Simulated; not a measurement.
# Ta3W2: further runs on a relaxed guess

Aim: for this structure of Ta3W2, repeat the electronic structure at other levels of theory.

Method: DFT PBE, scalar-relativistic, plane waves, PAW, unless a step names another level.

2 further runs of the same task are left out: 1 that didn't finish, 1 set aside as unsound or not needed.

### 1 The system as given

Symmetry: Fmmm, No. 69, orthorhombic system. Conventional cell: a = 3.250 Å, b = 4.654 Å, c = 22.840 Å, α = 90.00°, β = 90.00°, γ = 90.00°. Around Ta (site symmetry mmm) lie 4 W at 2.78 Å and 4 Ta at 2.84 Å. Ta (site symmetry mm2) has 2 W at 2.78 Å and 6 Ta at 2.84 to 2.89 Å as nearest neighbours. W (site symmetry mm2) is surrounded by 4 Ta at 2.78 Å and 4 W at 2.84 Å.

Coordinates:

```
Ta W
1.0
     0.00000    2.32677   11.42021
     1.62485    0.00000   11.42021
     1.62485    2.32677    0.00000
Ta W
3 2
Direct
  0.00000 0.00000 0.00000
  0.19764 0.19764 0.80236
  0.80236 0.80236 0.19764
  0.59901 0.59901 0.40099
  0.40099 0.40099 0.59901
```

It is the end of an earlier relaxation with the same method, from a generated guess; it is a trial structure. At a tolerance of 0.05 Å it has space group Fmmm (No. 69); it has 17.27 Å³/atom, an uncorrected energy of -0.04 eV/atom over the elements and, on its mesh, gap none (metal).

### 2 The same geometry with r2SCAN

input.yaml

```yaml
crystal:
  lattice:
    - [0.0, 2.3267739811, 11.4202138628]
    - [1.6248485652, 0.0, 11.4202138628]
    - [1.6248485652, 2.3267739811, 0.0]
  atoms:
    - { symbol: Ta, position: [0.0, 0.0, 0.0] }
    - { symbol: Ta, position: [0.1976366674, 0.1976366674, 0.8023633326] }
    - { symbol: Ta, position: [0.8023633326, 0.8023633326, 0.1976366674] }
    - { symbol: W, position: [0.5990141727, 0.5990141727, 0.4009858273] }
    - { symbol: W, position: [0.4009858273, 0.4009858273, 0.5990141727] }
basis:
  ecutwfc: 500
kpoints:
  mp_grid: { grid: [14, 14, 14] }
  band_path:
    path:
      - [[0.0, 0.0, 0.0], [0.5, 0.0, 0.5], [1.0, 0.5, 0.5], [0.5, 0.5, 0.0], [0.0, 0.0, 0.0], [0.0, 0.37697585, 0.37697585]]
      - [[1.0, 0.62302415, 0.62302415], [1.0, 0.5, 0.5]]
      - [[0.5, 0.0, 0.5], [0.5, 0.13314571, 0.63314571]]
      - [[0.5, 0.86685429, 0.36685429], [0.5, 0.5, 0.0]]
    npoints: 14
hamiltonian:
  xc: r2scan
scf:
  occupations: { method: gaussian, width: 0.1 }
  n_extra_bands: 12
output:
  forces: true
  stress: true
  eigenvalues: true
  populations: true
  dos: { projected: true, de: 0.02, nscf_kmesh: { grid: [17, 17, 17] } }
  bader: true
```

The run is started by

```
> dft run input.yaml --threads 4 --pin off --max-ram 8192MiB --backend cpu --events-out ev --progress --plain --runs-dir out
```

The log of the run:

```text
Warning: RAYON_NUM_THREADS=4 ignored (pool sized by the plan → 4); use --threads N
basis.fft_grid_basis auto: the FFT boxes are laid along the combinations [[1, -1, 0], [0, 1, 0], [0, 0, 1]] of the cell's own vectors, 2.838, 11.535 and 2.838 Å long. The dense box has 24×90×24 points. Along the cell's own vectors, as sized, it would have 90×90×24, 3.75 times as many. basis.fft_grid_basis: typed keeps the cell's own vectors: state it where this run's energies or levels are differenced outside the engine with another run's, or held beside a run that keeps those vectors.
scf.n_extra_bands = 12 over 34 filled bands (N_el = 67.0): the run solves 46 bands
Engine: dft, x86_64-unknown-linux-gnu
Pseudopotentials: kind: paw
Pseudopotential: Ta, paw, valence charge 13, recommended cutoff 500 eV (meta_gga), Ta.paw
Pseudopotential: W, paw, valence charge 14, recommended cutoff 500 eV (meta_gga), W.paw
Functional definition: r2SCAN
  parameter k0 = 0.174
  parameter k1 = 0.065
  parameter a1 = 4.9479
  exchange = r2scan_x(k0 = k0, k1 = k1, a1 = a1)
  correlation = r2scan_c
Crystal: 5 atoms, lattice volume = 86.352 Å³
Basis set: ecut = 500 eV, 2141 PW (Γ), FFT grids on a1−a2, a2, a3, exchange–correlation on 96×360×96 points (64 copies of the dense FFT grid, shifted against one another)
Bands: 46, of which v1, the nominal top of the filled ones, is band 34 counted from 1 (33 counted from 0)
Symmetry: 8 space group operations
Space group: Fmmm (ITA 69), of the structure as read, at distance tolerance 4.4e-5 Å
k-points: 428 of 2744
Non-local potential: Ta, projectors of the file, l = 0: 3, l = 1: 2, l = 2: 2, l = 3: 1
Non-local potential: W, projectors of the file, l = 0: 3, l = 1: 2, l = 2: 2, l = 3: 1
PAW form: soft (Blöchl's): semilocal exchange-correlation on the pseudo side does not see the compensation charge
PAW frozen core: Ta, regenerated for the run's functional (the file was generated under x = pbe(κ = 0.804, μ = 0.2195149727645171), c = pbe(β = 0.06672455060314922))
PAW frozen core: W, regenerated for the run's functional (the file was generated under x = pbe(κ = 0.804, μ = 0.2195149727645171), c = pbe(β = 0.06672455060314922))
PAW one-centre angular grid: Ta, 590 points (default); XC on 160 Gauss nodes
PAW one-centre angular grid: W, 590 points (default); XC on 160 Gauss nodes
Initial density: superposition of atomic densities (neutral atoms: chi_scale 0, normalization atom), corrected by the library's trained network
Initial wavefunctions: pseudopotential atomic-orbital guess
Functional: x = r2scan, c = r2scan; τ floored in thin density (d = 2e-4 eV/Å³)
SCF iter   1: F=—  HF=-50627.712573 eV  |F-HF|=—  |Δ(HF+E_count)|=         —  Δρ=8.18e-3  dr2=1.17e-1  dr2_τ=1.43e-1  ethr=1.77e-3  ⟨swp⟩=5.1  Hψ=76233  notcnv=0  defer=461
preconditioner: auto → Kerker (q_TF=auto, 2.615 Å⁻¹)  [metal: Δε(μ)=0.000 eV  Ē_g=6.038 eV  σ=0.100 eV  W_gap=0.00  n_scr=24 (ndim 8)  ℏωp=20.8 eV  f_vac=0.000  D(μ)=4.32/eV (n_scr^D=44)]
SCF iter   2: F=—  HF=-50627.777303 eV  |F-HF|=—  |Δ(HF+E_count)|=   6.47e-2  Δρ=4.20e-3  dr2=1.21e-2  dr2_τ=2.62e-3  ethr=1.75e-4  ⟨swp⟩=1.1  Hψ=23378  notcnv=0  defer=601
SCF iter   3: F=—  HF=-50627.779477 eV  |F-HF|=—  |Δ(HF+E_count)|=   2.17e-3  Δρ=1.45e-3  dr2=2.16e-3  dr2_τ=2.33e-4  ethr=1.80e-5  ⟨swp⟩=2.2  Hψ=21399  notcnv=0  defer=601
SCF iter   4: F=—  HF=-50627.779680 eV  |F-HF|=—  |Δ(HF+E_count)|=   2.03e-4  Δρ=2.39e-4  dr2=6.31e-5  dr2_τ=4.52e-6  ethr=3.23e-6  ⟨swp⟩=2.0  Hψ=22684  notcnv=0  defer=601
SCF iter   5: F=—  HF=-50627.779677 eV  |F-HF|=—  |Δ(HF+E_count)|=   3.11e-6  Δρ=5.98e-5  dr2=1.37e-5  dr2_τ=7.54e-7  ethr=9.41e-8  ⟨swp⟩=2.0  Hψ=22801  notcnv=0  defer=601
SCF iter   6: F=—  HF=-50627.779677 eV  |F-HF|=—  |Δ(HF+E_count)|=   3.73e-7  Δρ=2.09e-5  dr2=1.24e-6  dr2_τ=7.55e-8  ethr=2.04e-8  ⟨swp⟩=1.8  Hψ=20413  notcnv=0  defer=601
SCF iter   7: F=-50627.779676 eV  HF=-50627.779676 eV  |F-HF|=7.28e-9  |Δ(HF+E_count)|=   1.17e-7  Δρ=5.47e-6  dr2=2.89e-8  dr2_τ=2.45e-9  ethr=1.49e-10  ⟨swp⟩=9.0  Hψ=88553  notcnv=0
SCF 1 converged in 7 iterations: F = -50627.779676 eV  dr2 = 2.89e-8
NSCF: frozen V_eff on 116 k-points
NSCF: frozen V_eff on 729 k-points
SCF converged after 7 iterations
Free energy (F): -50627.779676 eV
Harris-Foulkes:  -50627.779676 eV  (|F-HF|=7.28e-9)
Internal energy: -50627.757365 eV  (E = F + TS)
E sigma→0 (E₀):  -50627.768521 eV
Entropy (-TS):   -0.022311 eV (-4.462 meV/atom)
Fermi energy:    19.514726 eV
--- Per-component energies (eV) ---
  E_band       = -561.824169
  E_kinetic    = 1999.963697
  E_local      = -2934.727370  (includes V_loc(G=0)·N_el)
  E_nonlocal   = 48.414987
  E_hartree    = 1038.683181
  E_xc         = -1110.566508
  E_vxc        = -1185.048677  (∫ρ·V_xc dr)
  E_paw        = -42455.623676  (= ΣΔE_a)
  E_vpaw       = -628.318918  (= ΣTr[D̂ρ^β])
  E_aug_tail   = 0.000144  (compensation charges beyond the density's cutoff)
  E_vtau       = 60.524009  (kinetic-family band-sum trace: ∫τ·v_τ [+ j·A + Jᵃ·Aᵃ] dr)
  E_ewald      = -7210.457081
  E_core_change = -3.444738  (= ΣΔE_core)
  E_smearing   = -0.022311  (= −TS)
  E_closure    = 0.000000  (closes the sum)
  Σ components = -50627.779676   (vs F -50627.779676, Δ=0.00e0)
--- Forces (eV/Å), atoms counted from 1 ---
  atom   1  Ta     0.00000000    -0.00000000     0.00000000
  atom   2  Ta     0.00000000    -0.00000000    -0.06099333
  atom   3  Ta     0.00000000     0.00000000     0.06099333
  atom   4  W      0.00000000     0.00000000    -0.00009869
  atom   5  W      0.00000000    -0.00000000     0.00009869
  max |Σ_I F_I| component: 6.94e-18 eV/Å
--- Stress (GPa, compression-positive) ---
       -3.383149       0.000000      -0.000000
        0.000000      -2.873233      -0.000000
       -0.000000      -0.000000      -3.698463
  P = ⅓ Tr σ = -3.3183 GPa (-33.183 kbar)
--- Band table (eV; the first three rows and the last of 428) ---
  k-point 0: bands = ["-55.6935", "-55.6932", "-49.3330", "-49.3210", "-49.2657", "-19.3899", "-19.3502", "-19.0156", "-19.0116", "-18.8506", "-18.8506", "-15.5177", "-15.2535", "-14.9356", "-14.8688", "-14.8362", "-14.7036", "-14.6445", "-14.5944", "-14.5930", "10.8288", "12.3989", "12.7652", "14.4218", "14.6238", "17.3940", "17.6134", "18.9849", "19.1182", "19.2737", "19.4024", "19.5066", "19.7439", "20.0437", "20.1090", "20.2046", "20.8603", "21.8141", "22.1710", "22.5049", "22.6303", "22.7285", "23.0797", "23.5403", "23.7792", "24.0594"]
  k-point 1: bands = ["-55.6911", "-55.6908", "-49.3295", "-49.3168", "-49.2628", "-19.3831", "-19.3462", "-19.0361", "-19.0336", "-18.8700", "-18.8699", "-15.5083", "-15.2477", "-14.9618", "-14.8689", "-14.8629", "-14.7330", "-14.6701", "-14.6206", "-14.6165", "11.0121", "12.5270", "12.9495", "14.5958", "14.8012", "17.4149", "17.6309", "18.9450", "18.9779", "19.1874", "19.2365", "19.4343", "19.6921", "19.7367", "19.9853", "20.1803", "21.2507", "21.7138", "22.3086", "22.3794", "22.6246", "22.6901", "23.2792", "23.4390", "23.7403", "24.1138"]
  k-point 2: bands = ["-55.6843", "-55.6841", "-49.3196", "-49.3049", "-49.2550", "-19.3639", "-19.3350", "-19.1134", "-19.1115", "-18.9050", "-18.9045", "-15.4831", "-15.2329", "-15.0446", "-14.9658", "-14.8790", "-14.8462", "-14.7132", "-14.6721", "-14.6464", "11.5394", "12.8918", "13.4353", "15.0739", "15.2860", "17.4358", "17.6397", "18.5879", "18.7586", "18.8367", "19.0084", "19.0995", "19.2936", "19.5121", "19.6246", "20.6116", "21.6172", "21.9309", "22.2538", "22.4159", "22.5795", "22.9514", "23.2858", "23.5480", "23.7400", "24.1749"]
  k-point 427: bands = ["-55.6935", "-55.6932", "-49.3330", "-49.3210", "-49.2657", "-19.3923", "-19.3479", "-19.0157", "-19.0116", "-18.8507", "-18.8506", "-15.5273", "-15.2360", "-14.9436", "-14.8701", "-14.8346", "-14.7039", "-14.6445", "-14.5944", "-14.5930", "11.2022", "11.4203", "13.8678", "14.0577", "14.5625", "17.3253", "17.7531", "18.6772", "18.7196", "19.3969", "19.6264", "19.7244", "19.7573", "19.7996", "19.8932", "20.2164", "21.0602", "22.0898", "22.2622", "22.6412", "22.7173", "23.2588", "23.3676", "23.5065", "23.5637", "23.9547"]
--- Löwdin populations: 5 sites ---
  site symbol       q [e]
     0     Ta     12.9063
     1     Ta     12.9103
     2     Ta     12.9103
     3      W     13.8536
     4      W     13.8536
  spilling = 0.008445 (of n_electrons = 67.000000)
--- Bader charges: 5 sites ---
  site symbol  charge [e]  shift [e]
     0     Ta      0.4794     0.0002
     1     Ta      0.2395     0.0001
     2     Ta      0.2395     0.0001
     3      W     -0.4792     0.0002
     4      W     -0.4792     0.0002
  estimated error of the sums over rays = 6.4e-4 e
```

It took 2.6 min on 4 threads of AMD EPYC (Zen 3), shared host; peak memory 2.6 GiB.

Site by site:

```tsv
atom	Löwdin electrons	Bader charge (e)	Bader volume (Å³)
Ta1	12.91	+0.48	15.6
Ta2	12.91	+0.24	16.8
Ta3	12.91	+0.24	16.8
W4	13.85	-0.48	18.6
W5	13.85	-0.48	18.6
```

The Löwdin counts miss 0.57 of the 67 electrons, which the atomic orbitals do not span, so they are no charges.

From bands.tsv, the levels nearest the Fermi level at the path's corners, in eV from the Fermi level:

| point | band 29 | band 30 | band 31 | band 32 | band 33 | band 34 | band 35 | band 36 |
| --- | --- | --- | --- | --- | --- | --- | --- | --- |
| Γ | -0.40 | -0.24 | -0.11 | -0.01 | 0.23 | 0.53 | 0.59 | 0.69 |
| Y | -1.60 | -1.59 | -0.72 | 0.27 | 1.20 | 1.22 | 1.79 | 3.75 |
| T | -1.93 | -1.52 | 0.06 | 0.20 | 1.71 | 1.89 | 2.16 | 2.45 |
| Z | -0.80 | -0.12 | 0.11 | 0.21 | 0.24 | 0.28 | 0.38 | 0.70 |
| Γ | -0.40 | -0.24 | -0.11 | -0.01 | 0.23 | 0.53 | 0.59 | 0.69 |
| Σ0 | -2.06 | -1.89 | -1.01 | -0.92 | -0.84 | -0.57 | 3.19 | 3.41 |
| U0 | -2.06 | -1.89 | -1.01 | -0.92 | -0.84 | -0.57 | 3.19 | 3.41 |
| T | -1.93 | -1.52 | 0.06 | 0.20 | 1.71 | 1.89 | 2.16 | 2.45 |
| Y | -1.60 | -1.59 | -0.72 | 0.27 | 1.20 | 1.22 | 1.79 | 3.75 |
| C0 | -1.83 | -1.69 | -1.69 | -1.67 | -0.37 | 1.15 | 1.16 | 3.07 |
| A0 | -1.83 | -1.69 | -1.69 | -1.67 | -0.37 | 1.15 | 1.16 | 3.07 |
| Z | -0.80 | -0.12 | 0.11 | 0.21 | 0.24 | 0.28 | 0.38 | 0.70 |

Counts of states by energy window (eV from the Fermi level), total and by projection:

```csv
from,to,total,Ta 6s,Ta 5d,W 6s,W 5d
-8,-7,0.35,0.17,0.01,0.14,0.00
-7,-6,0.59,0.27,0.03,0.22,0.02
-6,-5,1.22,0.42,0.22,0.34,0.18
-5,-4,3.20,0.58,1.08,0.38,1.05
-4,-3,4.51,0.40,1.98,0.19,1.82
-3,-2,3.96,0.06,1.75,0.03,2.02
-2,-1,6.75,0.11,3.38,0.11,2.90
-1,0,6.37,0.32,3.56,0.17,1.90
0,1,2.35,0.11,1.26,0.05,0.63
1,2,2.36,0.04,1.16,0.02,1.03
2,3,4.25,0.06,1.94,0.03,2.11
3,4,4.60,0.05,2.37,0.05,2.02
```

The solved bands begin to run out at 4.3 eV, so nothing above is shown.

Below -8 eV lie 40 or so more states.

### 3 Comparison of the levels of theory

```tsv
level	gap (eV)	pressure (GPa)	CPU time	against the first
PBE	0.00	0.0	8.3 min	× 1
r2SCAN	0.00	-3.3	9.9 min	× 1.2
```

All at the geometry relaxed with the first.

### 4 Summary of results

| quantity | value |
| --- | --- |
| gap (r2SCAN) | none (metal) |
| states at the Fermi level (r2SCAN) | 4.28 per eV per cell |
| Bader charges (r2SCAN) | Ta +0.24 to +0.48, W -0.48 e |

What this shows: All levels find a metal. At this fixed cell r2SCAN gives -3.3 GPa, so it would relax to a smaller volume. Spin-orbit coupling is left out, which matters for the bands of Ta, W.
